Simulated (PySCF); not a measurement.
# C2H10OSSi2: NMR shifts at several levels of theory

Aim: compute the NMR shifts of C2H10OSSi2 (`CCO[SiH2]S[SiH3]`) at several levels, and see how far they spread and what each costs.

The runs use PySCF 2.14.0, with density-fitted response routines of our own; the level of theory stands in each step. All values are computed, except where a source is named. Atoms are numbered from 0 throughout.

## Step 1: The starting structure

16 atoms, charge 0, multiplicity 1; geometry from: GFN2-xTB.

Bonds of the start (Å): C0–C1 1.52, C1–O2 1.40, O2–Si3 1.60, Si3–S4 2.13, S4–Si5 2.14, C0–H6 1.09, C0–H7 1.09, C0–H8 1.09, C1–H9 1.10, C1–H10 1.09, Si3–H11 1.46, Si3–H12 1.46, Si5–H13 1.45, Si5–H14 1.46, Si5–H15 1.46.

## Step 2: Relaxing the molecule at PBE0-D3(BJ)/def2-SVP

Job settings and geometry (Å):

```
{"job": {"xc": "PBE0", "basis": "def2-SVP", "d3": "d3bj", "grid": 1, "kind": "geom"}, "charge": 0, "multiplicity": 1}
C     -2.656937    -0.017742     1.211309
C     -2.241386     0.305482    -0.214783
O     -0.985912    -0.221899    -0.530861
Si     0.458174     0.204591     0.021134
S      1.728903    -1.084628    -1.101456
Si     3.638714    -0.506832    -0.335942
H     -3.670835     0.329660     1.389608
H     -2.615315    -1.092025     1.371609
H     -1.985763     0.466649     1.916261
H     -2.229009     1.391631    -0.364010
H     -2.948234    -0.136358    -0.924464
H      0.647829    -0.046300     1.448294
H      0.772428     1.602902    -0.267404
H      4.567523    -1.344588    -1.071854
H      3.840801     0.914896    -0.589592
H      3.671421    -0.756495     1.100674
```

Launch:

```console
OMP_NUM_THREADS=1 python probes_run.py task.json out
```

One launch serves the whole session: the jobs run in the order shown.

The log of the run:

```text
step   0  E = -1133.72131770  max force = 0.027373
step   1  E = -1133.72695481  max force = 0.002975
step   2  E = -1133.72713185  max force = 0.001564
step   3  E = -1133.72721014  max force = 0.001368
step   4  E = -1133.72732471  max force = 0.001855
step   5  E = -1133.72746810  max force = 0.001882
step   6  E = -1133.72762048  max force = 0.001407
step   7  E = -1133.72780448  max force = 0.001310
step   8  E = -1133.72816240  max force = 0.003501
step   9  E = -1133.72862856  max force = 0.006075
step  10  E = -1133.72899008  max force = 0.004895
step  11  E = -1133.72802392  max force = 0.007720
step  12  E = -1133.72919627  max force = 0.002003
step  13  E = -1133.72963351  max force = 0.002189
step  14  E = -1133.73001232  max force = 0.001990
step  15  E = -1133.73050460  max force = 0.001972
step  16  E = -1133.73116831  max force = 0.003054
step  17  E = -1133.73206770  max force = 0.003883
step  18  E = -1133.73223009  max force = 0.004474
step  19  E = -1133.73259734  max force = 0.003484
step  20  E = -1133.73299223  max force = 0.001429
step  21  E = -1133.73306504  max force = 0.000825
step  22  E = -1133.73312663  max force = 0.001225
step  23  E = -1133.73317800  max force = 0.001784
step  24  E = -1133.73323480  max force = 0.001697
step  25  E = -1133.73343956  max force = 0.003004
step  26  E = -1133.73366410  max force = 0.001106
step  27  E = -1133.73389331  max force = 0.002112
step  28  E = -1133.73428687  max force = 0.001556
step  29  E = -1133.73450722  max force = 0.001228
step  30  E = -1133.73457466  max force = 0.000739
step  31  E = -1133.73460535  max force = 0.000714
step  32  E = -1133.73461671  max force = 0.000334
optimisation converged
```

Run time: 5.2 min. Hardware: 1 thread of Arm Neoverse V1, shared host; peak memory 0.58 GiB.

Along the way: (the energy doesn't fall at every step)

| step | energy from step 0 (eV) | largest force component (eV/Å) |
| --- | --- | --- |
| 0 | 0.0000 | 1.4076 |
| 1 | -0.1534 | 0.1530 |
| 2 | -0.1582 | 0.0804 |
| 3 | -0.1603 | 0.0703 |
| 4 | -0.1635 | 0.0954 |
| 5 | -0.1674 | 0.0968 |
| 6 | -0.1715 | 0.0724 |
| 7 | -0.1765 | 0.0674 |
| 8 | -0.1863 | 0.1800 |
| 9 | -0.1989 | 0.3124 |
| 10 | -0.2088 | 0.2517 |
| 11 | -0.1825 | 0.3970 |
| 12 | -0.2144 | 0.1030 |
| 13 | -0.2263 | 0.1126 |
| 14 | -0.2366 | 0.1023 |
| 15 | -0.2500 | 0.1014 |
| 16 | -0.2680 | 0.1570 |
| 17 | -0.2925 | 0.1997 |
| 18 | -0.2969 | 0.2301 |
| 19 | -0.3069 | 0.1792 |
| 20 | -0.3177 | 0.0735 |
| 21 | -0.3197 | 0.0424 |
| 22 | -0.3213 | 0.0630 |
| 23 | -0.3227 | 0.0917 |
| 24 | -0.3243 | 0.0873 |
| 25 | -0.3299 | 0.1545 |
| 26 | -0.3360 | 0.0569 |
| 27 | -0.3422 | 0.1086 |
| 28 | -0.3529 | 0.0800 |
| 29 | -0.3589 | 0.0631 |
| 30 | -0.3607 | 0.0380 |
| 31 | -0.3616 | 0.0367 |
| 32 | -0.3619 | 0.0172 |

Close pairs (by a distance rule), those that changed most:

| bond | before (Å) | after (Å) | change (Å) |
| --- | --- | --- | --- |
| O2–Si3 | 1.604 | 1.659 | +0.055 |
| Si5–H13 | 1.451 | 1.490 | +0.039 |
| Si5–H14 | 1.458 | 1.493 | +0.035 |
| Si5–H15 | 1.459 | 1.492 | +0.033 |
| Si3–H12 | 1.462 | 1.492 | +0.031 |
| Si3–H11 | 1.461 | 1.485 | +0.023 |
| S4–Si5 | 2.137 | 2.157 | +0.020 |
| Si3–S4 | 2.130 | 2.150 | +0.020 |

The final coordinates are the input of the step that follows.

| at the end point | value |
| --- | --- |
| point group (found at 0.08 Å tolerance) | C1 |
| rotational constants (GHz, main isotopes) | 2.907, 1.048, 0.915 |
| dipole moment (D) | 1.31 |

## Step 3: NMR shieldings: KT2/pcSseg-1

Job settings and geometry (Å):

```
{"job": {"kind": "nmr", "xc": "KT2", "basis": "pcSseg-1", "pop": false}, "charge": 0, "multiplicity": 1}
C     -2.628349     0.389352     0.816585
C     -1.338680    -0.286449     0.404956
O     -0.245732     0.151958     1.186515
Si     0.728042     1.448528     0.837280
S      1.693410     1.163588    -1.062550
Si     2.352792    -0.860550    -0.712943
H     -3.474255    -0.006928     0.234371
H     -2.830733     0.216674     1.884030
H     -2.580733     1.476520     0.648575
H     -1.135119    -0.115023    -0.668914
H     -1.416077    -1.377104     0.544984
H      1.711123     1.500267     1.948693
H     -0.019756     2.732793     0.699488
H      3.444374    -1.121681    -1.693496
H      2.868993    -0.999106     0.680920
H      1.247334    -1.837781    -0.934060
```

Method: GIAO KT2/pcSseg-1 NMR shielding, non-relativistic, gas phase.

The log of the run:

```text
coarse grid: 14336 points
cycle   1  E = -1145.0542837828  dE =  3.191e-01  |g| = 8.222e-01  |ddm| = 3.499e+00
cycle   2  E = -1144.4381538075  dE =  6.161e-01  |g| = 1.865e+00  |ddm| = 3.015e+00
cycle   3  E = -1145.1728078835  dE = -7.347e-01  |g| = 2.672e-01  |ddm| = 2.586e+00
cycle   4  E = -1145.1876868163  dE = -1.488e-02  |g| = 1.169e-01  |ddm| = 4.425e-01
cycle   5  E = -1145.1914102563  dE = -3.723e-03  |g| = 2.380e-02  |ddm| = 1.742e-01
cycle   6  E = -1145.1915605372  dE = -1.503e-04  |g| = 9.693e-03  |ddm| = 4.235e-02
cycle   7  E = -1145.1915867778  dE = -2.624e-05  |g| = 1.720e-03  |ddm| = 1.131e-02
cycle   8  E = -1145.1915873888  dE = -6.110e-07  |g| = 4.550e-04  |ddm| = 2.009e-03
final grid: 122944 points
cycle   9  E = -1145.3045523091  dE = -1.984e-04  |g| = 2.067e-02  |ddm| = 3.805e-02
cycle  10  E = -1145.3044113374  dE =  1.410e-04  |g| = 3.080e-02  |ddm| = 4.221e-02
cycle  11  E = -1145.3045987193  dE = -1.874e-04  |g| = 8.560e-03  |ddm| = 3.540e-02
cycle  12  E = -1145.3046116242  dE = -1.290e-05  |g| = 2.200e-03  |ddm| = 8.229e-03
cycle  13  E = -1145.3046128109  dE = -1.187e-06  |g| = 1.380e-04  |ddm| = 1.793e-03
cycle  14  E = -1145.3046128144  dE = -3.510e-09  |g| = 5.072e-05  |ddm| = 2.078e-04
cycle  15  E = -1145.3046128151  dE = -7.449e-10  |g| = 1.350e-05  |ddm| = 7.330e-05
converged SCF energy = -1145.3046128151

GIAO shielding tensors (ppm)
atom      isotropic    diamagn.    paramagn.     s11        s22        s33       span
  0 C      164.760     247.589     -82.829    146.604    164.538    183.139     36.535
  1 C      122.521     247.532    -125.010     88.057    114.364    165.143     77.086
  2 O      258.941     398.114    -139.173    203.308    250.611    322.905    119.597
  3 Si     373.363     883.372    -510.009    317.586    380.919    421.584    103.998
  4 S      767.093    1062.993    -295.900    647.838    806.129    847.312    199.474
  5 Si     413.108     882.343    -469.235    368.483    399.971    470.870    102.388
  6 H       30.174      27.662       2.512     26.273     27.238     37.011     10.739
  7 H       29.867      28.045       1.822     26.376     27.767     35.459      9.083
  8 H       29.869      29.745       0.123     25.621     29.535     34.450      8.829
  9 H       27.121      33.705      -6.584     21.710     28.950     30.702      8.992
 10 H       27.445      31.447      -4.002     22.101     27.713     32.521     10.420
 11 H       25.851      29.279      -3.428     21.530     24.423     31.601     10.071
 12 H       25.489      29.369      -3.880     21.146     24.253     31.068      9.922
 13 H       26.436      28.106      -1.670     22.701     24.012     32.597      9.896
 14 H       26.433      29.231      -2.797     23.348     24.370     31.582      8.234
 15 H       26.557      30.670      -4.112     22.285     25.694     31.694      9.409
```

It took 30 s on 1 thread of Arm Neoverse V1, shared host; peak memory 0.71 GiB.

Shifts follow as δ = σ(reference) − σ, with reference shieldings (ppm) from runs at the same level and on the same kind of geometry: ¹H TMS 31.18, ¹³C TMS 183.2, ²⁹Si TMS 361.0, ¹⁷O H2O 330.7, ³³S CS2 519. The references are single molecules in the gas phase, so shifts against H2O, NH3, PH3, H3PO4 or CFCl3 are not on the usual liquid scales and can be off by tens of ppm. Atoms listed in one row are averaged.

| atoms | environment | σ (ppm) | δ (ppm) |
| --- | --- | --- | --- |
| C1 | sp3 CH2 bonded to O | 122.5 | 60.7 |
| C0 | methyl carbon | 164.8 | 18.5 |
| H11, H12 | hydrogen on a silicon bonded to O, S | 25.67 | 5.51 |
| H13, H14, H15 | hydrogen on a silicon bonded to S | 26.48 | 4.70 |
| H9, H10 | hydrogen on an sp3 CH2 bonded to O | 27.28 | 3.90 |
| H6, H7, H8 | hydrogen on a methyl carbon | 29.97 | 1.21 |
| O2 | oxygen bonded to C, Si | 258.9 | 71.7 |
| Si3 | silicon bonded to O, S, 2 H | 373.4 | -12.3 |
| Si5 | silicon bonded to S, 3 H | 413.1 | -52.1 |
| S4 | sulfur bonded to 2 Si | 767 | -248 |

## Step 4: Nuclear shieldings: KT3/pcSseg-1

Settings changed since step 3:

```diff
@@ -1,2 +1,2 @@
-{"job": {"kind": "nmr", "xc": "KT2", "basis": "pcSseg-1", "pop": false}, "charge": 0, "multiplicity": 1}
+{"job": {"kind": "nmr", "xc": "KT3", "basis": "pcSseg-1", "pop": false}, "charge": 0, "multiplicity": 1}
 C     -2.628349     0.389352     0.816585
```

Method: GIAO KT3/pcSseg-1 NMR shielding, non-relativistic, gas phase.

The log of the run:

```text
coarse grid: 14336 points
cycle   1  E = -1144.1407071529  dE =  2.876e-01  |g| = 8.270e-01  |ddm| = 3.525e+00
cycle   2  E = -1143.5583880614  dE =  5.823e-01  |g| = 1.827e+00  |ddm| = 2.964e+00
cycle   3  E = -1144.2637195308  dE = -7.053e-01  |g| = 2.616e-01  |ddm| = 2.506e+00
cycle   4  E = -1144.2781122094  dE = -1.439e-02  |g| = 1.121e-01  |ddm| = 4.250e-01
cycle   5  E = -1144.2815541987  dE = -3.442e-03  |g| = 2.134e-02  |ddm| = 1.632e-01
cycle   6  E = -1144.2816769514  dE = -1.228e-04  |g| = 8.679e-03  |ddm| = 3.785e-02
cycle   7  E = -1144.2816980928  dE = -2.114e-05  |g| = 1.618e-03  |ddm| = 1.033e-02
cycle   8  E = -1144.2816986437  dE = -5.509e-07  |g| = 4.037e-04  |ddm| = 1.785e-03
final grid: 122944 points
cycle   9  E = -1144.3832785637  dE = -1.761e-04  |g| = 2.326e-02  |ddm| = 4.028e-02
cycle  10  E = -1144.3830733451  dE =  2.052e-04  |g| = 3.894e-02  |ddm| = 4.498e-02
cycle  11  E = -1144.3833382301  dE = -2.649e-04  |g| = 7.244e-03  |ddm| = 3.632e-02
cycle  12  E = -1144.3833471228  dE = -8.893e-06  |g| = 1.667e-03  |ddm| = 7.674e-03
cycle  13  E = -1144.3833479549  dE = -8.321e-07  |g| = 1.782e-04  |ddm| = 2.471e-03
cycle  14  E = -1144.3833479650  dE = -1.009e-08  |g| = 4.777e-05  |ddm| = 3.660e-04
cycle  15  E = -1144.3833479658  dE = -7.431e-10  |g| = 1.276e-05  |ddm| = 7.948e-05
converged SCF energy = -1144.3833479658

GIAO shielding tensors (ppm)
atom      isotropic    diamagn.    paramagn.     s11        s22        s33       span
  0 C      163.628     246.798     -83.170    146.600    162.546    181.737     35.137
  1 C      121.816     246.521    -124.705     88.656    113.830    162.963     74.307
  2 O      260.967     398.329    -137.363    211.612    252.939    318.349    106.737
  3 Si     381.853     882.768    -500.915    329.462    388.628    427.470     98.008
  4 S      769.442    1063.097    -293.655    658.140    802.521    847.663    189.523
  5 Si     416.182     881.597    -465.415    374.099    403.719    470.726     96.626
  6 H       30.315      27.781       2.535     26.504     27.459     36.983     10.479
  7 H       30.010      28.123       1.887     26.604     27.962     35.463      8.859
  8 H       30.001      29.900       0.101     25.844     29.705     34.455      8.611
  9 H       27.321      33.876      -6.555     21.986     29.102     30.873      8.888
 10 H       27.632      31.602      -3.969     22.367     27.856     32.674     10.306
 11 H       26.225      29.545      -3.320     22.012     24.753     31.909      9.897
 12 H       25.888      29.701      -3.814     21.624     24.627     31.412      9.788
 13 H       26.776      28.293      -1.517     23.087     24.358     32.883      9.796
 14 H       26.765      29.503      -2.738     23.660     24.775     31.859      8.200
 15 H       26.870      30.983      -4.114     22.668     26.021     31.921      9.253
```

Run time: 30 s. Hardware: 1 thread of Arm Neoverse V1, shared host; peak memory 0.71 GiB.

Key values: δ C1 60.5, C0 18.7, O2 68.1, Si3 -16.3, H11 5.26, H13 4.52 ppm (means over like atoms).

## Step 5: Nuclear shieldings: B97-D/pcSseg-1

Settings changed since step 4:

```diff
@@ -1,2 +1,2 @@
-{"job": {"kind": "nmr", "xc": "KT3", "basis": "pcSseg-1", "pop": false}, "charge": 0, "multiplicity": 1}
+{"job": {"kind": "nmr", "xc": "B97-D", "basis": "pcSseg-1", "pop": false}, "charge": 0, "multiplicity": 1}
 C     -2.628349     0.389352     0.816585
```

Level: GIAO B97-D/pcSseg-1 NMR shielding, non-relativistic, gas phase.

The log of the run:

```text
coarse grid: 14336 points
cycle   1  E = -1134.3594501905  dE =  2.729e-01  |g| = 8.314e-01  |ddm| = 3.547e+00
cycle   2  E = -1133.7875459972  dE =  5.719e-01  |g| = 1.840e+00  |ddm| = 2.839e+00
cycle   3  E = -1134.4830670185  dE = -6.955e-01  |g| = 2.640e-01  |ddm| = 2.382e+00
cycle   4  E = -1134.4979096304  dE = -1.484e-02  |g| = 1.075e-01  |ddm| = 4.103e-01
cycle   5  E = -1134.5009397684  dE = -3.030e-03  |g| = 1.890e-02  |ddm| = 1.506e-01
cycle   6  E = -1134.5010348067  dE = -9.504e-05  |g| = 8.242e-03  |ddm| = 3.506e-02
cycle   7  E = -1134.5010535675  dE = -1.876e-05  |g| = 1.768e-03  |ddm| = 1.009e-02
cycle   8  E = -1134.5010542386  dE = -6.711e-07  |g| = 3.424e-04  |ddm| = 1.756e-03
final grid: 122944 points
cycle   9  E = -1134.5434568623  dE = -9.103e-05  |g| = 1.073e-02  |ddm| = 3.276e-02
cycle  10  E = -1134.5434321507  dE =  2.471e-05  |g| = 1.303e-02  |ddm| = 1.984e-02
cycle  11  E = -1134.5434680140  dE = -3.586e-05  |g| = 4.520e-03  |ddm| = 1.717e-02
cycle  12  E = -1134.5434719601  dE = -3.946e-06  |g| = 1.477e-03  |ddm| = 4.758e-03
cycle  13  E = -1134.5434724152  dE = -4.551e-07  |g| = 7.468e-05  |ddm| = 1.097e-03
cycle  14  E = -1134.5434724165  dE = -1.321e-09  |g| = 4.209e-05  |ddm| = 1.756e-04
cycle  15  E = -1134.5434724170  dE = -4.788e-10  |g| = 9.930e-06  |ddm| = 6.333e-05
converged SCF energy = -1134.5434724170

GIAO shielding tensors (ppm)
atom      isotropic    diamagn.    paramagn.     s11        s22        s33       span
  0 C      160.342     246.354     -86.012    143.074    159.593    178.359     35.285
  1 C      118.003     246.211    -128.209     84.262    109.497    160.248     75.987
  2 O      263.697     398.719    -135.023    214.571    254.309    322.211    107.640
  3 Si     363.826     881.495    -517.669    311.155    372.220    408.104     96.948
  4 S      757.200    1062.227    -305.027    641.785    788.177    841.638    199.853
  5 Si     395.768     880.388    -484.620    353.055    382.230    452.020     98.965
  6 H       30.390      27.808       2.582     26.627     27.544     36.999     10.372
  7 H       30.047      28.115       1.932     26.659     28.041     35.440      8.781
  8 H       30.047      29.878       0.169     25.923     29.793     34.423      8.499
  9 H       27.354      33.856      -6.503     22.000     29.111     30.950      8.950
 10 H       27.650      31.510      -3.860     22.429     27.881     32.639     10.210
 11 H       26.273      29.594      -3.320     22.039     24.819     31.963      9.924
 12 H       25.934      29.758      -3.824     21.651     24.689     31.463      9.812
 13 H       26.814      28.287      -1.473     23.135     24.423     32.885      9.750
 14 H       26.792      29.563      -2.771     23.714     24.803     31.860      8.146
 15 H       26.886      31.058      -4.172     22.709     26.060     31.888      9.179
```

Wall time 30 s (1 thread of Arm Neoverse V1, shared host); peak memory 0.71 GiB.

In short: δ C1 61.2, C0 18.8, O2 66.7, Si3 -16.6, H11 5.31, H13 4.58 ppm (means over like atoms).

## Step 6: Shielding tensors: B3LYP/pcSseg-1

Settings changed since step 5:

```diff
@@ -1,2 +1,2 @@
-{"job": {"kind": "nmr", "xc": "B97-D", "basis": "pcSseg-1", "pop": false}, "charge": 0, "multiplicity": 1}
+{"job": {"kind": "nmr", "xc": "B3LYP", "basis": "pcSseg-1", "pop": false}, "charge": 0, "multiplicity": 1}
 C     -2.628349     0.389352     0.816585
```

With the program's defaults for keys left out, this is: GIAO B3LYP/pcSseg-1 NMR shielding, non-relativistic, gas phase.

The log of the run:

```text
coarse grid: 14336 points
cycle   1  E = -1134.5662164687  dE =  3.023e-01  |g| = 7.558e-01  |ddm| = 3.492e+00
cycle   2  E = -1134.3497840054  dE =  2.164e-01  |g| = 1.304e+00  |ddm| = 1.803e+00
cycle   3  E = -1134.6713661364  dE = -3.216e-01  |g| = 1.549e-01  |ddm| = 1.311e+00
cycle   4  E = -1134.6761425147  dE = -4.776e-03  |g| = 5.412e-02  |ddm| = 2.021e-01
cycle   5  E = -1134.6768767583  dE = -7.342e-04  |g| = 6.636e-03  |ddm| = 6.624e-02
cycle   6  E = -1134.6768853796  dE = -8.621e-06  |g| = 2.348e-03  |ddm| = 1.030e-02
final grid: 122944 points
cycle   7  E = -1134.7243458511  dE = -1.946e-05  |g| = 6.409e-03  |ddm| = 2.036e-02
cycle   8  E = -1134.7243370861  dE =  8.765e-06  |g| = 9.318e-03  |ddm| = 1.130e-02
cycle   9  E = -1134.7243542759  dE = -1.719e-05  |g| = 1.191e-03  |ddm| = 6.833e-03
cycle  10  E = -1134.7243545512  dE = -2.753e-07  |g| = 1.715e-04  |ddm| = 1.115e-03
cycle  11  E = -1134.7243545573  dE = -6.122e-09  |g| = 4.019e-05  |ddm| = 1.910e-04
cycle  12  E = -1134.7243545576  dE = -3.251e-10  |g| = 8.924e-06  |ddm| = 5.283e-05
converged SCF energy = -1134.7243545576

GIAO shielding tensors (ppm)
atom      isotropic    diamagn.    paramagn.     s11        s22        s33       span
  0 C      160.516     245.761     -85.245    142.279    160.351    178.918     36.639
  1 C      118.726     245.292    -126.566     85.237    109.818    161.122     75.885
  2 O      270.454     399.096    -128.642    223.380    258.437    329.546    106.166
  3 Si     353.507     880.391    -526.884    301.685    360.936    397.899     96.215
  4 S      763.095    1061.494    -298.399    644.988    794.967    849.330    204.342
  5 Si     388.298     879.450    -491.153    345.952    374.622    444.319     98.367
  6 H       30.404      27.765       2.639     26.542     27.468     37.203     10.662
  7 H       29.998      28.054       1.945     26.474     27.966     35.556      9.082
  8 H       30.022      29.747       0.276     25.770     29.756     34.541      8.771
  9 H       27.494      33.608      -6.114     22.099     29.361     31.021      8.922
 10 H       27.709      31.373      -3.664     22.436     27.874     32.818     10.382
 11 H       26.319      29.463      -3.144     22.075     24.826     32.056      9.980
 12 H       26.016      29.619      -3.603     21.715     24.753     31.580      9.866
 13 H       26.803      28.158      -1.355     23.046     24.381     32.982      9.937
 14 H       26.814      29.398      -2.584     23.656     24.852     31.934      8.278
 15 H       26.905      30.856      -3.951     22.679     26.108     31.929      9.250
```

It took 19 s on 1 thread of Arm Neoverse V1, shared host; peak memory 0.78 GiB.

In short: δ C1 60.5, C0 18.7, O2 63.6, Si3 -15.6, H11 5.22, H13 4.54 ppm (means over like atoms).

[end of part 1 of 2]
